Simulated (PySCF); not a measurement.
# C2H5AlFN: core binding energies at several levels of theory, part 2 of 4

PySCF 2.14.0. Atoms count from 0. Earlier steps stand in the parts before.

### 5 Core holes by ΔSCF: PBE0, X2C

The job: settings as JSON, then the geometry in Å.

```
{"job": {"kind": "xps", "xc": "PBE0"}, "charge": 0, "multiplicity": 1}
C     -2.188940     0.135243    -0.182581
C     -0.750649     0.056597    -0.067146
N      0.394419    -0.011113     0.026257
Al     2.429150    -0.112933     0.187619
F      2.532556    -1.609756     0.959291
H     -2.530512     1.139297     0.107061
H     -2.651318    -0.608603     0.482208
H     -2.490591    -0.068186    -1.219879
H      2.688443     1.160584     1.113406
H      2.820975    -0.103834    -1.359230
```

With the program's defaults for keys left out, this is: delta-SCF UKS PBE0, pcX-2 on the ionised atom, pcseg-1 elsewhere, spin-free X2C.

Standard output:

```text
ground state, core basis on atom 0 (C), 130 functions
  cycle   1  E = -476.35453688  |g| = 6.41e-01
  cycle   2  E = -476.17883192  |g| = 1.19e+00
  cycle   3  E = -476.43575517  |g| = 1.49e-01
  cycle   4  E = -476.43902591  |g| = 8.17e-02
  cycle   5  E = -476.44041582  |g| = 1.20e-02
  cycle   6  E = -476.44044386  |g| = 2.36e-03
  cycle   7  E = -476.44044433  |g| = 1.88e-04
  E(ground) = -476.43982932 Eh
hole in C 1s of atom 0
  cycle   1  E = -465.12018129  |g| = 1.51e+00
  cycle   2  E = -462.64983750  |g| = 2.31e+00
  cycle   3  E = -465.26643652  |g| = 8.42e-01
  cycle   4  E = -465.55176886  |g| = 4.93e-01
  cycle   5  E = -465.65489502  |g| = 8.60e-02
  cycle   6  E = -465.65764342  |g| = 4.86e-02
  cycle   7  E = -465.65862141  |g| = 1.28e-02
  cycle   8  E = -465.65867708  |g| = 3.99e-03
  cycle   9  E = -465.65868584  |g| = 9.30e-04
  cycle  10  E = -465.65868706  |g| = 4.01e-04
  E(ion) = -465.65809491 Eh   <S^2> = 0.7615   hole on atom = 1.000   binding energy = 293.386 eV
ground state, core basis on atom 1 (C), 130 functions
  cycle   1  E = -476.44622821  |g| = 6.12e-02
  cycle   2  E = -476.44613507  |g| = 2.96e-02
  cycle   3  E = -476.44599527  |g| = 3.94e-02
  cycle   4  E = -476.44631172  |g| = 6.72e-03
  cycle   5  E = -476.44632232  |g| = 4.01e-04
  E(ground) = -476.44589183 Eh
hole in C 1s of atom 1
  cycle   1  E = -465.09982372  |g| = 1.51e+00
  cycle   2  E = -460.86162430  |g| = 2.54e+00
  cycle   3  E = -465.28326284  |g| = 7.84e-01
  cycle   4  E = -465.45378934  |g| = 6.49e-01
  cycle   5  E = -465.62779981  |g| = 2.23e-01
  cycle   6  E = -465.64578712  |g| = 6.88e-02
  cycle   7  E = -465.64895297  |g| = 2.46e-02
  cycle   8  E = -465.64943766  |g| = 1.13e-02
  cycle   9  E = -465.64963129  |g| = 5.90e-03
  cycle  10  E = -465.64984214  |g| = 6.49e-03
  cycle  11  E = -465.64994407  |g| = 3.31e-03
  cycle  12  E = -465.64995317  |g| = 5.93e-04
  cycle  13  E = -465.64995320  |g| = 2.25e-04
  E(ion) = -465.64957872 Eh   <S^2> = 0.9216   hole on atom = 1.000   binding energy = 293.783 eV
ground state, core basis on atom 2 (N), 130 functions
  cycle   1  E = -476.45460050  |g| = 7.91e-02
  cycle   2  E = -476.45343461  |g| = 8.27e-02
  cycle   3  E = -476.45429150  |g| = 5.28e-02
  cycle   4  E = -476.45487010  |g| = 1.75e-03
  cycle   5  E = -476.45487236  |g| = 4.29e-04
  E(ground) = -476.45450403 Eh
hole in N 1s of atom 2
  cycle   1  E = -460.81561492  |g| = 1.86e+00
  cycle   2  E = -459.17942509  |g| = 2.26e+00
  cycle   3  E = -461.31532782  |g| = 5.73e-01
  cycle   4  E = -461.43283046  |g| = 4.42e-01
  cycle   5  E = -461.50562389  |g| = 1.15e-01
  cycle   6  E = -461.51163992  |g| = 3.40e-02
  cycle   7  E = -461.51256088  |g| = 8.77e-03
  cycle   8  E = -461.51260266  |g| = 4.65e-03
  cycle   9  E = -461.51262573  |g| = 2.13e-03
  cycle  10  E = -461.51264187  |g| = 1.20e-03
  cycle  11  E = -461.51265185  |g| = 6.09e-04
  cycle  12  E = -461.51265752  |g| = 4.75e-04
  E(ion) = -461.51244539 Eh   <S^2> = 0.7755   hole on atom = 1.000   binding energy = 406.594 eV
ground state, core basis on atom 3 (Al), 141 functions
  cycle   1  E = -476.48839517  |g| = 1.82e-01
  cycle   2  E = -476.48787111  |g| = 7.09e-02
  cycle   3  E = -476.48618214  |g| = 1.12e-01
  cycle   4  E = -476.48882304  |g| = 1.21e-02
  cycle   5  E = -476.48885158  |g| = 1.06e-03
  cycle   6  E = -476.48885222  |g| = 2.50e-04
  E(ground) = -476.48831970 Eh
hole in Al 1s of atom 3
  cycle   1  E = -417.99664740  |g| = 4.01e+00
  cycle   2  E = -418.59350892  |g| = 1.70e+00
  cycle   3  E = -418.86651317  |g| = 5.83e-01
  cycle   4  E = -418.92584002  |g| = 4.30e-01
  cycle   5  E = -418.99749569  |g| = 8.97e-02
  cycle   6  E = -419.00042652  |g| = 2.40e-02
  cycle   7  E = -419.00065003  |g| = 4.50e-03
  cycle   8  E = -419.00065924  |g| = 1.01e-03
  cycle   9  E = -419.00065979  |g| = 1.74e-04
  E(ion) = -419.00015372 Eh   <S^2> = 0.7517   hole on atom = 1.000   binding energy = 1564.333 eV
hole in Al 2p of atom 3
  cycle   1  E = -473.29722800  |g| = 1.07e+00
  cycle   2  E = -473.41355516  |g| = 7.30e-01
  cycle   3  E = -473.51490404  |g| = 3.40e-01
  cycle   4  E = -473.55821354  |g| = 8.77e-02
  cycle   5  E = -473.56064163  |g| = 4.77e-02
  cycle   6  E = -473.56144398  |g| = 6.41e-03
  cycle   7  E = -473.56146407  |g| = 1.15e-03
  cycle   8  E = -473.56146404  |g| = 3.72e-04
  E(ion) = -473.56095613 Eh   <S^2> = 0.7514   hole on atom = 1.003   binding energy = 79.658 eV
  2p3/2 = 79.414 eV   2p1/2 = 79.850 eV
ground state, core basis on atom 4 (F), 130 functions
  cycle   1  E = -476.49137814  |g| = 1.08e-01
  cycle   2  E = -476.49131385  |g| = 3.04e-02
  cycle   3  E = -476.49103908  |g| = 4.83e-02
  cycle   4  E = -476.49146126  |g| = 8.45e-03
  cycle   5  E = -476.49147358  |g| = 1.01e-03
  cycle   6  E = -476.49147477  |g| = 2.82e-05
  E(ground) = -476.49129021 Eh
hole in F 1s of atom 4
  cycle   1  E = -450.26355538  |g| = 2.60e+00
  cycle   2  E = -450.47457070  |g| = 1.94e+00
  cycle   3  E = -451.15319040  |g| = 2.12e-01
  cycle   4  E = -451.14483255  |g| = 2.16e-01
  cycle   5  E = -451.16475656  |g| = 8.05e-03
  cycle   6  E = -451.16478371  |g| = 2.38e-03
  cycle   7  E = -451.16478624  |g| = 7.66e-04
  cycle   8  E = -451.16478656  |g| = 2.11e-04
  E(ion) = -451.16474123 Eh   <S^2> = 0.7549   hole on atom = 1.000   binding energy = 689.171 eV
```

Run time: 26 s. Hardware: 1 thread of Arm Neoverse V1, shared host; peak memory 0.5 GiB.

The holes in one table. −ε is the ground-state orbital energy:

```
       hole  stands for                       environment  ΔSCF (eV; 2p as the shell's mean)  −ε (eV)   ⟨S²⟩
  C1s on C0          C0      methyl carbon α to a nitrile                             293.39    281.1  0.762
  C1s on C1          C1             nitrilium-type carbon                  293.78 (doubtful)    281.8  0.922
  N1s on N2          N2  donor nitrogen of a Lewis adduct                             406.59    393.7  0.775
Al1s on Al3         Al3     aluminium bonded to F, N, 2 H                            1564.33   1529.7  0.752
Al2p on Al3         Al3     aluminium bonded to F, N, 2 H                              79.56     72.5  0.751
  F1s on F4          F4             fluorine bonded to Al                             689.17    671.9  0.755
```

Doubtful: the ion did not converge, its hole moved, or its ⟨S²⟩ is well above 0.75.

With the spin-orbit splitting: Al3 2p3/2 79.41, 2p1/2 79.85 eV. The table gives each 2p level as the mean over the whole 2p shell (two parts 2p3/2, one part 2p1/2), which differs a little from the single hole in the log.

### 6 Core holes by ΔSCF: PBE, X2C

The job, as its differences from that of step 5:

```diff
@@ -1,2 +1,2 @@
-{"job": {"kind": "xps", "xc": "PBE0"}, "charge": 0, "multiplicity": 1}
+{"job": {"kind": "xps", "xc": "PBE"}, "charge": 0, "multiplicity": 1}
 C     -2.188940     0.135243    -0.182581
```

With the program's defaults for keys left out, this is: delta-SCF UKS PBE, pcX-2 on the ionised atom, pcseg-1 elsewhere, spin-free X2C.

Standard output:

```text
ground state, core basis on atom 0 (C), 130 functions
  cycle   1  E = -476.31358340  |g| = 6.93e-01
  cycle   2  E = -475.73592122  |g| = 1.88e+00
  cycle   3  E = -476.40299218  |g| = 2.03e-01
  cycle   4  E = -476.40795830  |g| = 1.63e-01
  cycle   5  E = -476.41274557  |g| = 7.61e-02
  cycle   6  E = -476.41389900  |g| = 1.02e-02
  cycle   7  E = -476.41392873  |g| = 2.28e-03
  cycle   8  E = -476.41393014  |g| = 6.81e-04
  cycle   9  E = -476.41392927  |g| = 1.16e-04
  E(ground) = -476.41312217 Eh
hole in C 1s of atom 0
  cycle   1  E = -465.10887908  |g| = 1.52e+00
  cycle   2  E = -444.00852543  |g| = 4.74e+00
  cycle   3  E = -464.92599255  |g| = 1.30e+00
  cycle   4  E = -465.39586900  |g| = 7.88e-01
  cycle   5  E = -462.70621928  |g| = 2.36e+00
  cycle   6  E = -465.61458609  |g| = 2.93e-01
  cycle   7  E = -465.64595097  |g| = 9.62e-02
  cycle   8  E = -465.65073176  |g| = 4.70e-02
  cycle   9  E = -465.65237870  |g| = 1.30e-02
  cycle  10  E = -465.65247675  |g| = 3.12e-03
  cycle  11  E = -465.65248077  |g| = 4.46e-04
  E(ion) = -465.65170679 Eh   <S^2> = 0.7597   hole on atom = 1.000   binding energy = 292.833 eV
ground state, core basis on atom 1 (C), 130 functions
  cycle   1  E = -476.41896661  |g| = 7.59e-02
  cycle   2  E = -476.41834643  |g| = 5.88e-02
  cycle   3  E = -476.41735298  |g| = 9.00e-02
  cycle   4  E = -476.41904877  |g| = 1.46e-02
  cycle   5  E = -476.41910038  |g| = 1.42e-03
  cycle   6  E = -476.41910146  |g| = 5.12e-04
  cycle   7  E = -476.41910156  |g| = 7.72e-05
  E(ground) = -476.41853834 Eh
hole in C 1s of atom 1
  cycle   1  E = -465.09422478  |g| = 1.52e+00
  cycle   2  E = -455.53503304  |g| = 3.90e+00
  cycle   3  E = -464.99529590  |g| = 1.25e+00
  cycle   4  E = -465.20937781  |g| = 1.03e+00
  cycle   5  E = -465.07363267  |g| = 9.39e-01
  cycle   6  E = -465.62459948  |g| = 2.21e-01
  cycle   7  E = -465.29326132  |g| = 6.43e-01
  cycle   8  E = -465.63001118  |g| = 1.75e-01
  cycle   9  E = -465.65130165  |g| = 6.06e-02
  cycle  10  E = -465.65492568  |g| = 1.10e-02
  cycle  11  E = -465.65498631  |g| = 2.64e-03
  cycle  12  E = -465.65499237  |g| = 1.02e-03
  cycle  13  E = -465.65499331  |g| = 9.68e-04
  cycle  14  E = -465.65499295  |g| = 5.09e-04
  cycle  15  E = -465.65499350  |g| = 1.37e-04
  E(ion) = -465.65449901 Eh   <S^2> = 0.8749   hole on atom = 1.000   binding energy = 292.904 eV
ground state, core basis on atom 2 (N), 130 functions
  cycle   1  E = -476.42757516  |g| = 9.83e-02
  cycle   2  E = -476.42343326  |g| = 1.46e-01
  cycle   3  E = -476.42614958  |g| = 9.22e-02
  cycle   4  E = -476.42796051  |g| = 6.18e-03
  cycle   5  E = -476.42796668  |g| = 8.92e-04
  cycle   6  E = -476.42796861  |g| = 2.57e-04
  E(ground) = -476.42749091 Eh
hole in N 1s of atom 2
  cycle   1  E = -460.80688648  |g| = 1.87e+00
  cycle   2  E = -455.18035204  |g| = 3.15e+00
  cycle   3  E = -460.50797146  |g| = 1.44e+00
  cycle   4  E = -461.38702468  |g| = 5.32e-01
  cycle   5  E = -461.13637879  |g| = 6.34e-01
  cycle   6  E = -461.44791687  |g| = 3.07e-01
  cycle   7  E = -461.50279199  |g| = 1.07e-01
  cycle   8  E = -461.50127992  |g| = 8.70e-02
  cycle   9  E = -461.51024405  |g| = 1.38e-02
  cycle  10  E = -461.51038326  |g| = 4.27e-03
  cycle  11  E = -461.51039249  |g| = 1.17e-03
  cycle  12  E = -461.51039329  |g| = 7.43e-04
  cycle  13  E = -461.51039373  |g| = 7.83e-05
  E(ion) = -461.51009989 Eh   <S^2> = 0.7894   hole on atom = 1.000   binding energy = 405.923 eV
ground state, core basis on atom 3 (Al), 141 functions
  cycle   1  E = -476.46181805  |g| = 2.32e-01
  cycle   2  E = -476.45995319  |g| = 1.12e-01
  cycle   3  E = -476.45000197  |g| = 2.39e-01
  cycle   4  E = -476.46224121  |g| = 2.95e-02
  cycle   5  E = -476.46241052  |g| = 5.27e-03
  cycle   6  E = -476.46241559  |g| = 1.16e-03
  cycle   7  E = -476.46241459  |g| = 3.72e-04
  E(ground) = -476.46174500 Eh
hole in Al 1s of atom 3
  cycle   1  E = -417.99681400  |g| = 4.04e+00
  cycle   2  E = -418.23463113  |g| = 2.12e+00
  cycle   3  E = -418.48427588  |g| = 1.11e+00
  cycle   4  E = -418.77185565  |g| = 7.49e-01
  cycle   5  E = -418.98185671  |g| = 2.74e-01
  cycle   6  E = -419.00803715  |g| = 8.42e-02
  cycle   7  E = -419.01089736  |g| = 2.25e-02
  cycle   8  E = -419.01114743  |g| = 5.94e-03
  cycle   9  E = -419.01116915  |g| = 1.16e-03
  cycle  10  E = -419.01116988  |g| = 3.66e-04
  E(ion) = -419.01053358 Eh   <S^2> = 0.7513   hole on atom = 1.000   binding energy = 1563.327 eV
hole in Al 2p of atom 3
  cycle   1  E = -473.27562994  |g| = 1.08e+00
  cycle   2  E = -473.22577810  |g| = 9.92e-01
  cycle   3  E = -473.38127358  |g| = 6.26e-01
  cycle   4  E = -473.53105604  |g| = 1.72e-01
  cycle   5  E = -473.53933220  |g| = 1.12e-01
  cycle   6  E = -473.54371075  |g| = 1.96e-02
  cycle   7  E = -473.54392115  |g| = 3.94e-03
  cycle   8  E = -473.54392919  |g| = 9.36e-04
  cycle   9  E = -473.54392997  |g| = 2.68e-04
  E(ion) = -473.54329121 Eh   <S^2> = 0.7511   hole on atom = 1.003   binding energy = 79.415 eV
  2p3/2 = 79.152 eV   2p1/2 = 79.601 eV
ground state, core basis on atom 4 (F), 130 functions
  cycle   1  E = -476.46492025  |g| = 1.36e-01
  cycle   2  E = -476.46452961  |g| = 5.20e-02
  cycle   3  E = -476.46206083  |g| = 1.20e-01
  cycle   4  E = -476.46500082  |g| = 2.10e-02
  cycle   5  E = -476.46507462  |g| = 3.67e-03
  cycle   6  E = -476.46507803  |g| = 1.68e-04
  E(ground) = -476.46481834 Eh
hole in F 1s of atom 4
  cycle   1  E = -450.23856180  |g| = 2.62e+00
  cycle   2  E = -450.11259081  |g| = 2.29e+00
  cycle   3  E = -451.09789998  |g| = 3.75e-01
  cycle   4  E = -450.98853276  |g| = 5.91e-01
  cycle   5  E = -451.14484593  |g| = 2.86e-02
  cycle   6  E = -451.14523023  |g| = 1.03e-02
  cycle   7  E = -451.14530283  |g| = 2.51e-03
  cycle   8  E = -451.14530543  |g| = 7.25e-04
  cycle   9  E = -451.14530557  |g| = 1.53e-04
  E(ion) = -451.14523239 Eh   <S^2> = 0.7539   hole on atom = 1.000   binding energy = 688.981 eV
```

It took 15 s on 1 thread of Arm Neoverse V1, shared host; peak memory 0.5 GiB.

Binding energies by hole, beside the orbital energy of the ground state; the difference holds orbital relaxation and, for a density functional, its self-interaction error:

```
       hole  stands for                       environment  ΔSCF (eV; 2p as the shell's mean)  −ε (eV)   ⟨S²⟩
  C1s on C0          C0      methyl carbon α to a nitrile                             292.83    271.7  0.760
  C1s on C1          C1             nitrilium-type carbon                  292.90 (doubtful)    272.3  0.875
  N1s on N2          N2  donor nitrogen of a Lewis adduct                             405.92    382.6  0.789
Al1s on Al3         Al3     aluminium bonded to F, N, 2 H                            1563.33   1508.4  0.751
Al2p on Al3         Al3     aluminium bonded to F, N, 2 H                              79.30     67.7  0.751
  F1s on F4          F4             fluorine bonded to Al                             688.98    658.0  0.754
```

Doubtful: the ion did not converge, its hole moved, or its ⟨S²⟩ is well above 0.75.

With the spin-orbit splitting: Al3 2p3/2 79.15, 2p1/2 79.60 eV. The table gives each 2p level as the mean over the whole 2p shell (two parts 2p3/2, one part 2p1/2), which differs a little from the single hole in the log.

### 7 X-ray photoelectron lines: HF, X2C

The job, as its differences from that of step 6:

```diff
@@ -1,2 +1,2 @@
-{"job": {"kind": "xps", "xc": "PBE"}, "charge": 0, "multiplicity": 1}
+{"job": {"kind": "xps", "xc": "HF"}, "charge": 0, "multiplicity": 1}
 C     -2.188940     0.135243    -0.182581
```

Method: delta-SCF UKS HF, pcX-2 on the ionised atom, pcseg-1 elsewhere, spin-free X2C.

Standard output:

```text
ground state, core basis on atom 0 (C), 130 functions
  cycle   1  E = -474.88436844  |g| = 6.87e-01
  cycle   2  E = -474.97056094  |g| = 4.85e-01
  cycle   3  E = -475.01363924  |g| = 7.83e-02
  cycle   4  E = -475.01551596  |g| = 4.19e-02
  cycle   5  E = -475.01590998  |g| = 7.21e-03
  cycle   6  E = -475.01592827  |g| = 2.94e-03
  cycle   7  E = -475.01593116  |g| = 6.30e-04
  cycle   8  E = -475.01593129  |g| = 9.93e-05
  E(ground) = -475.01593129 Eh
hole in C 1s of atom 0
  cycle   1  E = -463.67665880  |g| = 1.49e+00
  cycle   2  E = -464.03890347  |g| = 7.10e-01
  cycle   3  E = -464.19996697  |g| = 1.50e-01
  cycle   4  E = -464.20724048  |g| = 7.45e-02
  cycle   5  E = -464.20965833  |g| = 1.61e-02
  cycle   6  E = -464.21006315  |g| = 9.33e-03
  cycle   7  E = -464.21027809  |g| = 3.79e-03
  cycle   8  E = -464.21032001  |g| = 2.61e-03
  cycle   9  E = -464.21034000  |g| = 2.48e-03
  cycle  10  E = -464.21035940  |g| = 2.40e-03
  cycle  11  E = -464.21046560  |g| = 1.98e-03
  cycle  12  E = -464.21063236  |g| = 8.26e-04
  cycle  13  E = -464.21063455  |g| = 2.63e-04
  E(ion) = -464.21063455 Eh   <S^2> = 0.8190   hole on atom = 1.000   binding energy = 294.027 eV
ground state, core basis on atom 1 (C), 130 functions
  cycle   1  E = -475.02347986  |g| = 3.21e-02
  cycle   2  E = -475.02360965  |g| = 5.88e-03
  cycle   3  E = -475.02361583  |g| = 4.08e-03
  cycle   4  E = -475.02361913  |g| = 7.04e-04
  cycle   5  E = -475.02361928  |g| = 2.34e-04
  E(ground) = -475.02361928 Eh
hole in C 1s of atom 1
  cycle   1  E = -463.64927912  |g| = 1.48e+00
  cycle   2  E = -463.81381670  |g| = 1.02e+00
  cycle   3  E = -464.14576359  |g| = 2.86e-01
  cycle   4  E = -464.17742948  |g| = 7.57e-02
  cycle   5  E = -464.18107717  |g| = 3.19e-02
  cycle   6  E = -464.18378446  |g| = 3.02e-02
  cycle   7  E = -464.18600408  |g| = 3.00e-02
  cycle   8  E = -464.18765383  |g| = 2.98e-02
  cycle   9  E = -464.20073588  |g| = 1.51e-02
  cycle  10  E = -464.19941642  |g| = 2.50e-02
  cycle  11  E = -464.19908007  |g| = 1.90e-02
  cycle  12  E = -464.20170631  |g| = 1.10e-03
  cycle  13  E = -464.20170767  |g| = 5.34e-04
  cycle  14  E = -464.20170581  |g| = 7.76e-04
  cycle  15  E = -464.20170873  |g| = 1.05e-04
  E(ion) = -464.20170873 Eh   <S^2> = 1.3914   hole on atom = 1.000   binding energy = 294.479 eV
ground state, core basis on atom 2 (N), 130 functions
  cycle   1  E = -475.03214641  |g| = 3.44e-02
  cycle   2  E = -475.03225618  |g| = 1.66e-02
  cycle   3  E = -475.03230332  |g| = 7.29e-03
  cycle   4  E = -475.03231419  |g| = 3.74e-04
  E(ground) = -475.03231419 Eh
hole in N 1s of atom 2
  cycle   1  E = -459.37643953  |g| = 1.83e+00
  cycle   2  E = -459.68030001  |g| = 1.17e+00
  cycle   3  E = -460.05524184  |g| = 1.94e-01
  cycle   4  E = -460.06928289  |g| = 4.85e-02
  cycle   5  E = -460.07086113  |g| = 2.37e-02
  cycle   6  E = -460.07233934  |g| = 1.71e-02
  cycle   7  E = -460.07357240  |g| = 1.15e-02
  cycle   8  E = -460.07417152  |g| = 5.79e-03
  cycle   9  E = -460.07425507  |g| = 1.21e-03
  cycle  10  E = -460.07425741  |g| = 5.18e-04
  cycle  11  E = -460.07425788  |g| = 2.20e-04
  E(ion) = -460.07425788 Eh   <S^2> = 0.8848   hole on atom = 1.000   binding energy = 407.029 eV
ground state, core basis on atom 3 (Al), 141 functions
  cycle   1  E = -475.06676712  |g| = 7.02e-02
  cycle   2  E = -475.06710704  |g| = 1.76e-02
  cycle   3  E = -475.06714051  |g| = 1.29e-02
  cycle   4  E = -475.06717509  |g| = 1.13e-03
  cycle   5  E = -475.06717554  |g| = 2.95e-04
  E(ground) = -475.06717554 Eh
hole in Al 1s of atom 3
  cycle   1  E = -416.51111130  |g| = 3.96e+00
  cycle   2  E = -417.41036569  |g| = 9.44e-01
  cycle   3  E = -417.48163128  |g| = 1.03e-01
  cycle   4  E = -417.48359330  |g| = 6.40e-02
  cycle   5  E = -417.48514884  |g| = 6.88e-03
  cycle   6  E = -417.48517756  |g| = 3.79e-03
  cycle   7  E = -417.48518723  |g| = 1.40e-03
  cycle   8  E = -417.48519128  |g| = 7.25e-04
  cycle   9  E = -417.48519275  |g| = 2.94e-04
  E(ion) = -417.48519275 Eh   <S^2> = 0.7538   hole on atom = 1.000   binding energy = 1566.886 eV
hole in Al 2p of atom 3
  cycle   1  E = -471.90425437  |g| = 1.06e+00
  cycle   2  E = -472.14165044  |g| = 3.31e-01
  cycle   3  E = -472.15701535  |g| = 6.96e-02
  cycle   4  E = -472.15851900  |g| = 3.30e-02
  cycle   5  E = -472.15897601  |g| = 4.86e-03
  cycle   6  E = -472.15899650  |g| = 2.79e-03
  cycle   7  E = -472.15900415  |g| = 1.26e-03
  cycle   8  E = -472.15900780  |g| = 7.12e-04
  cycle   9  E = -472.15900935  |g| = 5.01e-04
  cycle  10  E = -472.15901038  |g| = 3.98e-04
  E(ion) = -472.15901038 Eh   <S^2> = 0.7534   hole on atom = 1.003   binding energy = 79.135 eV
  2p3/2 = 78.962 eV   2p1/2 = 79.364 eV
ground state, core basis on atom 4 (F), 130 functions
  cycle   1  E = -475.06905045  |g| = 3.76e-02
  cycle   2  E = -475.06912933  |g| = 7.82e-03
  cycle   3  E = -475.06913547  |g| = 4.84e-03
  cycle   4  E = -475.06913924  |g| = 6.08e-04
  cycle   5  E = -475.06913934  |g| = 3.04e-04
  E(ground) = -475.06913934 Eh
hole in F 1s of atom 4
  cycle   1  E = -448.85453870  |g| = 2.56e+00
  cycle   2  E = -449.52993335  |g| = 1.15e+00
  cycle   3  E = -449.73970606  |g| = 7.40e-02
  cycle   4  E = -449.74100283  |g| = 2.01e-02
  cycle   5  E = -449.74116021  |g| = 1.28e-02
  cycle   6  E = -449.74124500  |g| = 3.52e-03
  cycle   7  E = -449.74125350  |g| = 4.74e-04
  E(ion) = -449.74125350 Eh   <S^2> = 0.7605   hole on atom = 1.000   binding energy = 689.207 eV
```

Run time: 17 s. Hardware: 1 thread of Arm Neoverse V1, shared host; peak memory 0.5 GiB.

Binding energies by hole, beside the orbital energy of the ground state; the difference holds orbital relaxation and, for a density functional, its self-interaction error:

```
       hole  stands for                       environment  ΔSCF (eV; 2p as the shell's mean)  −ε (eV)   ⟨S²⟩
  C1s on C0          C0      methyl carbon α to a nitrile                             294.03    308.6  0.819
  C1s on C1          C1             nitrilium-type carbon                  294.48 (doubtful)    309.5  1.391
  N1s on N2          N2  donor nitrogen of a Lewis adduct                  407.03 (doubtful)    426.0  0.885
Al1s on Al3         Al3     aluminium bonded to F, N, 2 H                            1566.89   1593.4  0.754
Al2p on Al3         Al3     aluminium bonded to F, N, 2 H                              79.10     86.0  0.753
  F1s on F4          F4             fluorine bonded to Al                             689.21    713.3  0.761
```

Doubtful: the ion did not converge, its hole moved, or its ⟨S²⟩ is well above 0.75.

With the spin-orbit splitting: Al3 2p3/2 78.96, 2p1/2 79.36 eV. The table gives each 2p level as the mean over the whole 2p shell (two parts 2p3/2, one part 2p1/2), which differs a little from the single hole in the log.

[end of part 2 of 4]
